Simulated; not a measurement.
# C2H7NOSi (SMILES N[Si]1(O)CC1) at HF/STO-3G

Aim: the vertical ionisation energy of C2H7NOSi at HF/STO-3G, from 2 runs. 

Program for the calculation: unnamed code.

72 further runs of the same task are left out: 72 set aside as unsound or not needed. Runs told in other sessions of the task aren't counted.

**1. The structure to begin with**

C2H7NOSi: 12 atoms, total charge 0, spin state singlet. As SMILES, `N[Si]1(O)CC1`. The shape is that of a PBE0-D4/def2-TZVP optimisation. This is one conformer, not always the lowest.

Bond lengths: N1–Si2 1.705 Å, Si2–O3 1.639 Å, Si2–C4 1.816 Å, Si2–C5 1.818 Å, C4–C5 1.595 Å, N1–H6 1.007 Å, N1–H7 1.006 Å, O3–H8 0.959 Å, C4–H9 1.086 Å, C4–H10 1.086 Å, C5–H11 1.087 Å, C5–H12 1.086 Å. Some angles: N1–Si2–O3 110.6°, N1–Si2–C4 126.8°, N1–Si2–C5 119.0°, O3–Si2–C4 115.3°, O3–Si2–C5 122.1°, C4–Si2–C5 52.1°, Si2–C4–C5 64.0°, Si2–C5–C4 63.9°, Si2–N1–H6 121.3°, Si2–N1–H7 119.6°.

**2. The energy at HF/STO-3G**

input.yaml

```yaml
crystal:
  periodic: [false, false, false]
  atoms:
    - {symbol: "N", position_ang: [-1.526600, -0.226600, 1.088800]}
    - {symbol: Si, position_ang: [0.054700, -0.215700, 0.451700]}
    - {symbol: O, position_ang: [1.088500, -0.992400, 1.459500]}
    - {symbol: C, position_ang: [0.802600, 1.075400, -0.583000]}
    - {symbol: C, position_ang: [0.278500, -0.220100, -1.352700]}
    - {symbol: H, position_ang: [-1.738500, 0.210300, 1.971300]}
    - {symbol: H, position_ang: [-2.314600, -0.202800, 0.463100]}
    - {symbol: H, position_ang: [0.770000, -1.825800, 1.812300]}
    - {symbol: H, position_ang: [0.262900, 1.988900, -0.815300]}
    - {symbol: H, position_ang: [1.878900, 1.218600, -0.612900]}
    - {symbol: H, position_ang: [-0.543500, -0.047500, -2.042300]}
    - {symbol: H, position_ang: [1.064100, -0.817500, -1.806500]}
basis:
  gaussian:
    orbitals: STO-3G
total_charge: 0
hamiltonian:
  xc: hf
output: {orbitals: {seedname: orbitals}}
accuracy: high
```

Started as:

```
dft run input.yaml --threads 1 --pin off --max-ram 2610MiB --events-out events.jsonl --progress --plain --runs-dir runs
```

The program printed:

```text
Warning: RAYON_NUM_THREADS=1 ignored (pool sized by the plan → 1); use --threads N
Functional definition: HF
  name "HF"
  exchange = exact_x
  correlation = 0
798 factors; integrals over basis functions are off by at most 1.5e-8 eV
mean field evaluation 1: about -13387.3111 eV, gradient 2.3e1 eV
mean field evaluation 2: about -13387.4698 eV, gradient 2.3e1 eV
mean field evaluation 4: about -13389.3434 eV, gradient 1.3e0 eV
mean field evaluation 8: about -13389.3509 eV, gradient 2.0e-2 eV
mean field -13389.35088273 eV, -492.0495693124 hartree, gradient 1.4e-8 eV, S^2 0.000000; 0 other end points of the search recorded, 0 dependent functions left out
reference -13389.35088273 eV, -492.0495693124 hartree; 24, 24 occupied and 12, 12 virtual orbitals, 798 factors
Total energy: -13389.35088273 eV, -492.0495693124 hartree
```

Wall time 0.56 s (1 thread of Arm Neoverse V1, shared host).

**3. The doublet cation, same level**

Changes to input.yaml since step 2:

```diff
@@ -3,3 +3,3 @@
   atoms:
-    - {symbol: "N", position_ang: [-1.526600, -0.226600, 1.088800]}
+    - {symbol: N, position_ang: [-1.526600, -0.226600, 1.088800]}
     - {symbol: Si, position_ang: [0.054700, -0.215700, 0.451700]}
@@ -18,6 +18,10 @@
     orbitals: STO-3G
-total_charge: 0
+output:
+  orbitals: {seedname: orbitals}
+accuracy: high
+total_charge: 1
+magnetization:
+  spin_polarized: true
+  initial_magnetization: 1
 hamiltonian:
   xc: hf
-output: {orbitals: {seedname: orbitals}}
-accuracy: high
```

Started as:

```
dft run input.yaml --threads 1 --pin off --max-ram 2610MiB --events-out events.jsonl --progress --plain --runs-dir runs
```

The program printed, shortened:

```text
Warning: RAYON_NUM_THREADS=1 ignored (pool sized by the plan → 1); use --threads N
[... 2 set-up lines as earlier in the session ...]
[...]
797 factors; integrals over basis functions are off by at most 1.5e-8 eV
[...]
mean field -13383.22096320 eV, -491.8242989245 hartree, gradient 3.1e-8 eV, S^2 0.785457; 5 other end points of the search recorded, 0 dependent functions left out
reference -13383.22096320 eV, -491.8242989245 hartree; 24, 23 occupied and 12, 13 virtual orbitals, 797 factors
Total energy: -13383.22096320 eV, -491.8242989245 hartree
```

Wall time 2.3 s (1 thread of Arm Neoverse V1, shared host); peak memory 0.1 GiB.

**4. Outcome**

Level: HF/STO-3G.

| quantity | value |
| --- | --- |
| singlet C2H7NOSi: total energy | -492.04957 Eh |
| singlet C2H7NOSi: HOMO energy | -7.18 eV |
| singlet C2H7NOSi: LUMO energy | 11.58 eV |
| singlet C2H7NOSi: HOMO–LUMO gap | 18.76 eV |
| doublet cation: total energy | -491.82430 Eh |
| doublet cation: HOMO energy (highest over α and β) | -13.05 eV |
| doublet cation: LUMO energy (lowest over α and β) | -3.97 eV |
| doublet cation: ⟨S²⟩ | 0.785 |
| vertical ionisation energy (to the doublet cation) | 6.130 eV |

In words: The vertical ionisation energy comes to 6.13 eV (141 kcal/mol). −ε(HOMO) before ionisation, 7.18 eV, is 1.05 eV above this ionisation energy. In a minimal basis such a difference can be off by several eV, whatever the method.
